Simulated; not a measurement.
# ZrBr: one candidate structure, part 4 of 4

Aim: relax ZrBr from this start, FeB type (Pnma, No. 62), and see where it ends.

DFT PBE, scalar-relativistic, plane waves, PAW. Earlier steps stand in the parts before.

### Step 5. Relaxing cell and atoms

input.yaml reads:

```yaml
crystal:
  lattice:
    - [3.7932253541, 0.0, 0.0]
    - [0.0, 4.3909993074, 0.0]
    - [0.0, 0.0, 7.3245067646]
  atoms:
    - { symbol: Zr, position: [0.0, 0.0, 0.4884104728] }
    - { symbol: Zr, position: [0.5, 0.5, 0.5115895272] }
    - { symbol: Br, position: [0.0, 0.5, 0.2291176678] }
    - { symbol: Br, position: [0.5, 0.0, 0.7708823322] }
basis:
  ecutwfc: 420
kpoints:
  mp_grid: { grid: [12, 10, 6] }
hamiltonian:
  xc: pbe
scf:
  occupations: { method: gaussian, width: 0.1 }
output:
  forces: true
  stress: true
  eigenvalues: true
relax:
  adjacent_minimum: "off"
  f_tol: 0.01
  max_steps: 80
  cell: { stress_tol: 0.05 }
```

Launch:

```sh
dft run input.yaml --threads 1 --pin off --max-ram 2560MiB --backend cpu --events-out ev --progress --plain --runs-dir out
```

Output:

```text
Warning: RAYON_NUM_THREADS=1 ignored (pool sized by the plan → 1); use --threads N
Engine: dft, aarch64-unknown-linux-gnu
Pseudopotentials: kind: paw
Pseudopotential: Zr, paw, valence charge 12, recommended cutoff 420 eV (normal), Zr.paw
Pseudopotential: Br, paw, valence charge 7, recommended cutoff 420 eV (normal), Br.paw
Functional definition: PBE
  parameter kappa = 0.804
  parameter beta = 0.06672455060314922
  exchange = pbe_x(kappa = kappa, mu = beta*pi^2/3)
  correlation = pbe_c(beta = beta)
Crystal: 4 atoms, lattice volume = 121.997 Å³
Basis set: ecut = 420 eV, 2403 PW (Γ), exchange–correlation on 54×60×100 points (8 copies of the dense FFT grid, shifted against one another)
Bands: 23, of which v1, the nominal top of the filled ones, is band 19 counted from 1 (18 counted from 0)
Symmetry: 8 space group operations
Space group: Pmmn (ITA 59), of the structure as read, at distance tolerance 5.0e-5 Å
k-points: 168 of 720
Non-local potential: Zr, projectors of the file, l = 0: 3, l = 1: 2, l = 2: 2, l = 3: 2
Non-local potential: Br, projectors of the file, l = 0: 2, l = 1: 2, l = 2: 2
PAW form: soft (Blöchl's): semilocal exchange-correlation on the pseudo side does not see the compensation charge
PAW one-centre angular grid: Zr, 590 points (default); XC on 64 Gauss nodes
PAW one-centre angular grid: Br, 110 points (default); XC on 64 Gauss nodes
Initial density: superposition of atomic densities (neutral atoms: chi_scale 0, normalization atom), corrected by the library's trained network
Initial wavefunctions: pseudopotential atomic-orbital guess
Functional: x = pbe(κ = 0.804, μ = 0.2195149727645171), c = pbe(β = 0.06672455060314922)
SCF iter   1: F=—  HF=-13936.337897 eV  |F-HF|=—  |Δ(HF+E_count)|=         —  Δρ=6.76e-3  dr2=5.50e-2  ethr=1.77e-3  ⟨swp⟩=6.0  Hψ=18648  notcnv=0
preconditioner: auto → LDOS  [metal: Δε(μ)=0.029 eV  Ē_g=7.779 eV  σ=0.100 eV  W_gap=0.16  n_scr=24 (ndim 8)  ℏωp=15.8 eV  f_vac=0.153  D(μ)=1.99/eV (n_scr^D=12)  β→1.0]
SCF iter   2: F=—  HF=-13936.345591 eV  |F-HF|=—  |Δ(HF+E_count)|=   7.69e-3  Δρ=2.81e-3  dr2=2.96e-2  ethr=1.45e-4  ⟨swp⟩=2.0  Hψ=7398  notcnv=0  defer=10
SCF iter   3: F=—  HF=-13936.338291 eV  |F-HF|=—  |Δ(HF+E_count)|=   7.30e-3  Δρ=1.14e-3  dr2=4.02e-3  ethr=7.80e-5  ⟨swp⟩=2.0  Hψ=5668  notcnv=0  defer=10
SCF iter   4: F=—  HF=-13936.337597 eV  |F-HF|=—  |Δ(HF+E_count)|=   6.94e-4  Δρ=3.70e-4  dr2=2.44e-4  ethr=1.06e-5  ⟨swp⟩=2.0  Hψ=5341  notcnv=0  defer=10
SCF iter   5: F=—  HF=-13936.337534 eV  |F-HF|=—  |Δ(HF+E_count)|=   6.23e-5  Δρ=8.60e-5  dr2=9.25e-6  ethr=6.43e-7  ⟨swp⟩=2.0  Hψ=5612  notcnv=0  defer=10
SCF iter   6: F=—  HF=-13936.337541 eV  |F-HF|=—  |Δ(HF+E_count)|=   6.87e-6  Δρ=1.92e-5  dr2=3.86e-7  ethr=2.43e-8  ⟨swp⟩=2.3  Hψ=6012  notcnv=0  defer=6
SCF iter   7: F=-13936.337541 eV  HF=-13936.337541 eV  |F-HF|=1.51e-8  |Δ(HF+E_count)|=   1.40e-7  Δρ=3.73e-6  dr2=1.31e-8  ethr=2.63e-10  ⟨swp⟩=7.2  Hψ=18793  notcnv=0
SCF 1 converged in 7 iterations: F = -13936.337541 eV  dr2 = 1.31e-8
relax step   1: F+E_penalty+E_count = -13936.33754133 eV  Δ(F+E_penalty+E_count) = +0.000e0 eV  max|allowed force component| = 8.982e-2 eV/Å  Δτ_max = 0.0000 Å  P = +0.037 GPa  Ω = 121.997 Å³  (7 SCF iters, dr2 threshold 1.00e-7 eV, accepted)
Crystal: 4 atoms, lattice volume = 122.391 Å³
Initial density: handed on by an earlier stage of this run
Initial wavefunctions: those handed on with the density
iter 1 solved again at ethr=6.52e-6 eV; its pass at ethr=3.10e-3 eV (dr2=2.48e-3 eV) is discarded
SCF iter   1: F=—  HF=-13936.339868 eV  |F-HF|=—  |Δ(HF+E_count)|=         —  Δρ=1.47e-3  dr2=2.63e-3  ethr=6.52e-6  ⟨swp⟩=2.6  Hψ=22842  notcnv=0
preconditioner: auto → LDOS  [metal: Δε(μ)=0.006 eV  Ē_g=7.801 eV  σ=0.100 eV  W_gap=0.03  n_scr=24 (ndim 8)  ℏωp=15.7 eV  f_vac=0.154  D(μ)=2.25/eV (n_scr^D=12)  β→1.0]
SCF iter   2: F=—  HF=-13936.339586 eV  |F-HF|=—  |Δ(HF+E_count)|=   2.82e-4  Δρ=7.69e-4  dr2=1.31e-3  ethr=6.52e-6  ⟨swp⟩=2.0  Hψ=6725  notcnv=0
SCF iter   3: F=—  HF=-13936.339168 eV  |F-HF|=—  |Δ(HF+E_count)|=   4.18e-4  Δρ=1.41e-4  dr2=5.29e-5  ethr=3.46e-6  ⟨swp⟩=2.0  Hψ=6707  notcnv=0
SCF iter   4: F=—  HF=-13936.339169 eV  |F-HF|=—  |Δ(HF+E_count)|=   1.00e-6  Δρ=4.46e-5  dr2=2.86e-6  ethr=1.39e-7  ⟨swp⟩=2.0  Hψ=5351  notcnv=0
SCF iter   5: F=-13936.339169 eV  HF=-13936.339169 eV  |F-HF|=9.47e-8  |Δ(HF+E_count)|=   3.35e-7  Δρ=1.09e-5  dr2=1.59e-7  ethr=1.05e-9  ⟨swp⟩=6.8  Hψ=18878  notcnv=0
SCF 2 converged in 5 iterations: F = -13936.339169 eV  dr2 = 1.59e-7
relax step   2: F+E_penalty+E_count = -13936.33916872 eV  Δ(F+E_penalty+E_count) = -1.627e-3 eV  max|allowed force component| = 3.655e-2 eV/Å  Δτ_max = 0.0152 Å  P = +0.027 GPa  Ω = 122.391 Å³  energy of the carried Pulay correction = -3.385e-5 eV  (5 SCF iters, dr2 threshold 4.00e-7 eV, accepted)
Crystal: 4 atoms, lattice volume = 122.213 Å³
Basis set: ecut = 420 eV, 2399 PW (Γ), exchange–correlation on 54×60×100 points (8 copies of the dense FFT grid, shifted against one another)
iter 1 solved again at ethr=9.97e-7 eV; its pass at ethr=3.10e-3 eV (dr2=3.79e-4 eV) is discarded
SCF iter   1: F=—  HF=-13936.339806 eV  |F-HF|=—  |Δ(HF+E_count)|=         —  Δρ=4.29e-4  dr2=3.38e-4  ethr=9.97e-7  ⟨swp⟩=3.0  Hψ=23732  notcnv=0
preconditioner: auto → LDOS  [metal: Δε(μ)=0.010 eV  Ē_g=7.780 eV  σ=0.100 eV  W_gap=0.06  n_scr=24 (ndim 8)  ℏωp=15.8 eV  f_vac=0.153  D(μ)=2.31/eV (n_scr^D=12)  β→1.0]
SCF iter   2: F=—  HF=-13936.339797 eV  |F-HF|=—  |Δ(HF+E_count)|=   9.26e-6  Δρ=2.51e-4  dr2=2.10e-4  ethr=8.88e-7  ⟨swp⟩=2.0  Hψ=6720  notcnv=0
SCF iter   3: F=—  HF=-13936.339738 eV  |F-HF|=—  |Δ(HF+E_count)|=   5.84e-5  Δρ=5.70e-5  dr2=9.86e-6  ethr=5.53e-7  ⟨swp⟩=2.0  Hψ=5359  notcnv=0
SCF iter   4: F=—  HF=-13936.339748 eV  |F-HF|=—  |Δ(HF+E_count)|=   1.01e-5  Δρ=2.01e-5  dr2=4.72e-7  ethr=2.59e-8  ⟨swp⟩=2.0  Hψ=5618  notcnv=0
SCF iter   5: F=-13936.339748 eV  HF=-13936.339748 eV  |F-HF|=1.30e-8  |Δ(HF+E_count)|=   1.33e-7  Δρ=5.08e-6  dr2=4.35e-8  ethr=2.20e-10  ⟨swp⟩=6.2  Hψ=18629  notcnv=0
SCF 3 converged in 5 iterations: F = -13936.339748 eV  dr2 = 4.35e-8
relax step   3: F+E_penalty+E_count = -13936.33974837 eV  Δ(F+E_penalty+E_count) = -5.796e-4 eV  max|allowed force component| = 1.249e-2 eV/Å  Δτ_max = 0.0046 Å  P = +0.038 GPa  Ω = 122.213 Å³  energy of the carried Pulay correction = -1.859e-5 eV  (5 SCF iters, dr2 threshold 8.35e-8 eV, accepted)
Crystal: 4 atoms, lattice volume = 122.821 Å³
Basis set: ecut = 420 eV, 2419 PW (Γ), exchange–correlation on 54×60×100 points (8 copies of the dense FFT grid, shifted against one another)
iter 1 solved again at ethr=1.15e-5 eV; its pass at ethr=3.10e-3 eV (dr2=4.38e-3 eV) is discarded
SCF iter   1: F=—  HF=-13936.340979 eV  |F-HF|=—  |Δ(HF+E_count)|=         —  Δρ=7.80e-4  dr2=4.52e-3  ethr=1.15e-5  ⟨swp⟩=2.9  Hψ=22752  notcnv=0
preconditioner: auto → LDOS  [metal: Δε(μ)=0.005 eV  Ē_g=7.799 eV  σ=0.100 eV  W_gap=0.03  n_scr=24 (ndim 8)  ℏωp=15.7 eV  f_vac=0.158  D(μ)=2.30/eV (n_scr^D=12)  β→1.0]
SCF iter   2: F=—  HF=-13936.341121 eV  |F-HF|=—  |Δ(HF+E_count)|=   1.42e-4  Δρ=1.01e-3  dr2=4.86e-3  ethr=1.15e-5  ⟨swp⟩=2.0  Hψ=5519  notcnv=0
SCF iter   3: F=—  HF=-13936.339952 eV  |F-HF|=—  |Δ(HF+E_count)|=   1.17e-3  Δρ=1.88e-4  dr2=1.08e-4  ethr=1.15e-5  ⟨swp⟩=2.0  Hψ=5325  notcnv=0
SCF iter   4: F=—  HF=-13936.339927 eV  |F-HF|=—  |Δ(HF+E_count)|=   2.53e-5  Δρ=3.07e-5  dr2=1.39e-6  ethr=2.84e-7  ⟨swp⟩=2.0  Hψ=5505  notcnv=0
SCF iter   5: F=—  HF=-13936.339933 eV  |F-HF|=—  |Δ(HF+E_count)|=   6.73e-6  Δρ=8.20e-6  dr2=8.60e-8  ethr=3.65e-9  ⟨swp⟩=2.0  Hψ=5738  notcnv=0
SCF iter   6: F=-13936.339933 eV  HF=-13936.339933 eV  |F-HF|=2.22e-9  |Δ(HF+E_count)|=   1.11e-8  Δρ=2.69e-6  dr2=9.56e-9  ethr=6.67e-11  ⟨swp⟩=6.3  Hψ=18654  notcnv=0
SCF 4 converged in 6 iterations: F = -13936.339933 eV  dr2 = 9.56e-9
relax step   4: F+E_penalty+E_count = -13936.33993345 eV  Δ(F+E_penalty+E_count) = -1.851e-4 eV  max|allowed force component| = 9.028e-3 eV/Å  Δτ_max = 0.0090 Å  P = -0.020 GPa  Ω = 122.821 Å³  energy of the carried Pulay correction = -7.079e-5 eV  (6 SCF iters, dr2 threshold 2.53e-8 eV, accepted)
Crystal: 4 atoms, lattice volume = 123.281 Å³
Basis set: ecut = 420 eV, 2423 PW (Γ), exchange–correlation on 54×60×100 points (8 copies of the dense FFT grid, shifted against one another)
iter 1 solved again at ethr=7.85e-6 eV; its pass at ethr=3.10e-3 eV (dr2=2.98e-3 eV) is discarded
SCF iter   1: F=—  HF=-13936.340692 eV  |F-HF|=—  |Δ(HF+E_count)|=         —  Δρ=6.65e-4  dr2=3.09e-3  ethr=7.85e-6  ⟨swp⟩=3.1  Hψ=23594  notcnv=0
preconditioner: auto → LDOS  [metal: Δε(μ)=0.030 eV  Ē_g=7.799 eV  σ=0.100 eV  W_gap=0.16  n_scr=24 (ndim 8)  ℏωp=15.7 eV  f_vac=0.161  D(μ)=2.34/eV (n_scr^D=12)  β→1.0]
SCF iter   2: F=—  HF=-13936.340807 eV  |F-HF|=—  |Δ(HF+E_count)|=   1.15e-4  Δρ=8.40e-4  dr2=3.37e-3  ethr=7.85e-6  ⟨swp⟩=2.0  Hψ=5645  notcnv=0
SCF iter   3: F=—  HF=-13936.339982 eV  |F-HF|=—  |Δ(HF+E_count)|=   8.25e-4  Δρ=1.45e-4  dr2=6.22e-5  ethr=7.85e-6  ⟨swp⟩=2.0  Hψ=5330  notcnv=0
SCF iter   4: F=—  HF=-13936.339975 eV  |F-HF|=—  |Δ(HF+E_count)|=   6.53e-6  Δρ=2.36e-5  dr2=8.19e-7  ethr=1.64e-7  ⟨swp⟩=2.0  Hψ=5432  notcnv=0
SCF iter   5: F=—  HF=-13936.339975 eV  |F-HF|=—  |Δ(HF+E_count)|=   5.83e-7  Δρ=6.92e-6  dr2=6.57e-8  ethr=2.16e-9  ⟨swp⟩=2.0  Hψ=5746  notcnv=0
SCF iter   6: F=—  HF=-13936.339975 eV  |F-HF|=—  |Δ(HF+E_count)|=  9.15e-10  Δρ=2.14e-6  dr2=5.23e-9  ethr=1.73e-10  ⟨swp⟩=2.0  Hψ=5689  notcnv=0
SCF iter   7: F=—  HF=-13936.339975 eV  |F-HF|=—  |Δ(HF+E_count)|=   3.75e-9  Δρ=4.66e-7  dr2=3.58e-10  ethr=1.38e-11  ⟨swp⟩=2.0  Hψ=5619  notcnv=0
SCF iter   8: F=-13936.339975 eV  HF=-13936.339975 eV  |F-HF|=1.82e-12  |Δ(HF+E_count)|=  9.28e-11  Δρ=1.21e-7  dr2=2.79e-11  ethr=1.00e-12  ⟨swp⟩=5.0  Hψ=16498  notcnv=0
SCF 5 converged in 8 iterations: F = -13936.339975 eV  dr2 = 2.79e-11
relax step   5: F+E_penalty+E_count = -13936.33997491 eV  Δ(F+E_penalty+E_count) = -4.146e-5 eV  max|allowed force component| = 1.263e-3 eV/Å  Δτ_max = 0.0096 Å  P = +0.001 GPa  Ω = 123.281 Å³  energy of the carried Pulay correction = -1.101e-4 eV  (8 SCF iters, accepted)
Initial wavefunctions: pseudopotential atomic-orbital guess (no wavefunctions were taken with the density)
iter 1 solved again at ethr=5.75e-8 eV; its pass at ethr=3.10e-3 eV (dr2=2.18e-5 eV) is discarded
SCF iter   1: F=—  HF=-13936.340074 eV  |F-HF|=—  |Δ(HF+E_count)|=         —  Δρ=1.65e-5  dr2=2.73e-8  ethr=5.75e-8  ⟨swp⟩=4.3  Hψ=33084  notcnv=0
preconditioner: auto → LDOS  [metal: Δε(μ)=0.030 eV  Ē_g=7.785 eV  σ=0.100 eV  W_gap=0.17  n_scr=24 (ndim 8)  ℏωp=15.7 eV  f_vac=0.161  D(μ)=2.37/eV (n_scr^D=12)  β→1.0]
SCF iter   2: F=—  HF=-13936.340087 eV  |F-HF|=—  |Δ(HF+E_count)|=   1.33e-5  Δρ=1.56e-6  dr2=1.40e-9  ethr=7.18e-11  ⟨swp⟩=2.8  Hψ=7789  notcnv=0
SCF iter   3: F=—  HF=-13936.340087 eV  |F-HF|=—  |Δ(HF+E_count)|=  4.00e-11  Δρ=3.82e-7  dr2=1.91e-10  ethr=3.67e-12  ⟨swp⟩=2.0  Hψ=7064  notcnv=0
SCF iter   4: F=-13936.340087 eV  HF=-13936.340087 eV  |F-HF|=5.46e-12  |Δ(HF+E_count)|=  4.73e-11  Δρ=7.95e-8  dr2=1.51e-11  ethr=1.00e-12  ⟨swp⟩=6.2  Hψ=17299  notcnv=0
SCF 6 converged in 4 iterations: F = -13936.340087 eV  dr2 = 1.51e-11
relax step   6: F+E_penalty+E_count = -13936.34008711 eV  Δ(F+E_penalty+E_count) = -1.122e-4 eV  max|allowed force component| = 1.280e-3 eV/Å  Δτ_max = 0.0000 Å  P = +0.001 GPa  Ω = 123.281 Å³  stress off target by 7.08e-3 GPa  SCF on the basis re-selected at this cell (its energy is not comparable with the rows above)  (4 SCF iters)
basis re-selected at this cell: Δ(F+E_penalty+E_count) = -1.122e-4 eV, ΔP = -0.000 GPa vs the last step (what re-selecting the basis moved, of the pressure what is left beyond the Pulay correction that the steps carried, after the strain that the cell walked since its last selection, with what the two solves' SCF thresholds leave and, on support functions, any second-order correction that the steps lacked; it is no measure of the basis error at this ecutwfc). This SCF's stress stands 7.08e-3 GPa from its target on what of the cell is left free (relax.cell.stress_tol is 5.00e-2 GPa) and its largest allowed force component is 1.28e-3 eV/Å (relax.f_tol is 1.00e-2 eV/Å): within both
SCF converged after 4 iterations
Free energy (F): -13936.340087 eV
Harris-Foulkes:  -13936.340087 eV  (|F-HF|=5.46e-12)
Internal energy: -13936.328233 eV  (E = F + TS)
E sigma→0 (E₀):  -13936.334160 eV
Entropy (-TS):   -0.011854 eV (-2.963 meV/atom)
Fermi energy:    7.441232 eV
--- Per-component energies (eV) ---
  E_band       = -367.876675
  E_kinetic    = 936.305628
  E_local      = -3340.642129  (includes V_loc(G=0)·N_el)
  E_nonlocal   = 302.905490
  E_hartree    = 1253.882875
  E_xc         = -852.059311
  E_vxc        = -588.953349  (∫ρ·V_xc dr)
  E_paw        = -10402.568079  (= ΣΔE_a)
  E_vpaw       = -185.258285  (= ΣTr[D̂ρ^β])
  E_aug_tail   = 0.000051  (compensation charges beyond the density's cutoff)
  E_ewald      = -1834.152760
  E_smearing   = -0.011854  (= −TS)
  E_closure    = -0.000000  (closes the sum)
  Σ components = -13936.340087   (vs F -13936.340087, Δ=0.00e0)
--- Forces (eV/Å), atoms counted from 1 ---
  atom   1  Zr     0.00000000     0.00000000     0.00054011
  atom   2  Zr     0.00000000     0.00000000    -0.00054011
  atom   3  Br     0.00000000     0.00000000     0.00127990
  atom   4  Br     0.00000000     0.00000000    -0.00127990
  max |Σ_I F_I| component: 0.00e0 eV/Å
--- Stress (GPa, compression-positive) ---
        0.007076       0.000000       0.000000
        0.000000       0.000876       0.000000
        0.000000       0.000000      -0.004652
  P = ⅓ Tr σ = 0.0011 GPa (0.011 kbar)
--- Band table (eV; the first three rows and the last of 168) ---
  k-point 0: bands = ["-41.4405", "-41.1624", "-19.9431", "-19.7849", "-19.6562", "-19.4600", "-18.8554", "-18.7256", "-9.4693", "-9.2276", "1.3204", "2.0417", "2.1393", "2.7296", "2.9917", "3.4522", "5.9267", "6.0461", "6.0624", "7.8163", "8.7969", "8.8268", "9.4374"]
  k-point 1: bands = ["-41.4405", "-41.1624", "-19.9431", "-19.7849", "-19.6562", "-19.4600", "-18.8554", "-18.7256", "-9.4585", "-9.2388", "1.3595", "1.9812", "2.1149", "2.7626", "2.9765", "3.4710", "5.9339", "6.0625", "6.0952", "7.8812", "8.7538", "8.8461", "9.4190"]
  k-point 2: bands = ["-41.4405", "-41.1624", "-19.9431", "-19.7849", "-19.6562", "-19.4600", "-18.8554", "-18.7256", "-9.4328", "-9.2656", "1.4712", "1.8282", "2.0724", "2.8228", "2.9491", "3.5056", "5.9536", "6.0626", "6.1841", "8.0530", "8.6707", "8.8805", "9.3832"]
  k-point 167: bands = ["-41.2951", "-41.2951", "-20.0114", "-20.0114", "-19.5942", "-19.5942", "-18.7086", "-18.7086", "-9.1288", "-9.1288", "1.6340", "1.6340", "2.3140", "2.3140", "2.3213", "2.3213", "6.3391", "6.3391", "6.9004", "6.9004", "10.3960", "10.3960", "10.8448"]
--- Relaxed structure (5 steps of the walk, 5 accepted, 1 SCFs on fresh bases) ---
  F+E_penalty+E_count = -13936.34008711 eV   max|allowed force component| = 1.280e-3 eV/Å   (the final SCF, on the basis selected at the relaxed cell)
  cell:  # Å, volume = 123.2811 Å³
    - [3.761016876168202, 0.0, 0.0]
    - [0.0, 4.431878531169948, 0.0]
    - [0.0, 0.0, 7.396108620739465]
  atoms:
    - { symbol: Zr, position: [3.966631635597946e-37, -3.4266294839009017e-37, 0.48906484691681174] }
    - { symbol: Zr, position: [0.5, 0.5, 0.5109351530831882] }
    - { symbol: Br, position: [-1.1899894906793837e-36, 0.5, 0.23148035716539742] }
    - { symbol: Br, position: [0.5, -3.4266294839009017e-37, 0.7685196428346026] }
```

Wall time 2.4 min (1 thread of Arm Neoverse V2, shared host); peak memory 0.64 GiB.

Step by step:

```csv
step,energy from step 1 (eV/cell),largest force component (eV/Å),pressure (GPa),volume (Å³)
1,0.0000,0.0898,0.04,122.00
2,-0.0016,0.0366,0.03,122.39
3,-0.0022,0.0125,0.04,122.21
4,-0.0024,0.0090,-0.02,122.82
5,-0.0024,0.0013,0.00,123.28
6,-0.0025,0.0013,0.00,123.28
```

Step 1 is the start. Step 6 repeats the geometry before it on a plane-wave basis chosen anew for that cell, so its energy need not be comparable with the rows above.

|  | before | after | change |
| --- | --- | --- | --- |
| a (Å) | 3.793 | 3.761 | -0.8 % |
| b (Å) | 4.391 | 4.432 | +0.9 % |
| c (Å) | 7.325 | 7.396 | +1.0 % |
| volume (Å³/atom) | 30.50 | 30.82 | +1.1 % |
| shortest distance (Å) | 2.807 | 2.794 | -0.4 % |
| space group (0.01 Å) | Pmmn | Pmmn | same |

Forces and stress were held to the start's 8 operations: a distortion of lower symmetry was not tested.

### Step 6. Results

This closing draws on all 4 parts. Changes of volume or cell count from the first structure of part 1.

Formation energies count from the elements, computed with the same settings in runs not shown here.

```
                          quantity                                                                      value
                              cell  a = 3.761 Å, b = 4.432 Å, c = 7.396 Å, α = 90.00°, β = 90.00°, γ = 90.00°
                       space group                                                              Pmmn (No. 59)
                            volume                                                              30.82 Å³/atom
                   gap on the mesh                                                               none (metal)
formation energy from the elements                                                             -0.575 eV/atom
```

The structure ended in another space group than at the start: Pnma to Pmmn. With -0.58 eV/atom it lies under the elements, which doesn't yet make it stable against other compounds of them. Where a structure here is layered, its layers are held mostly by dispersion, which this level lacks, so their spacing and the stiffness across them are unreliable there.
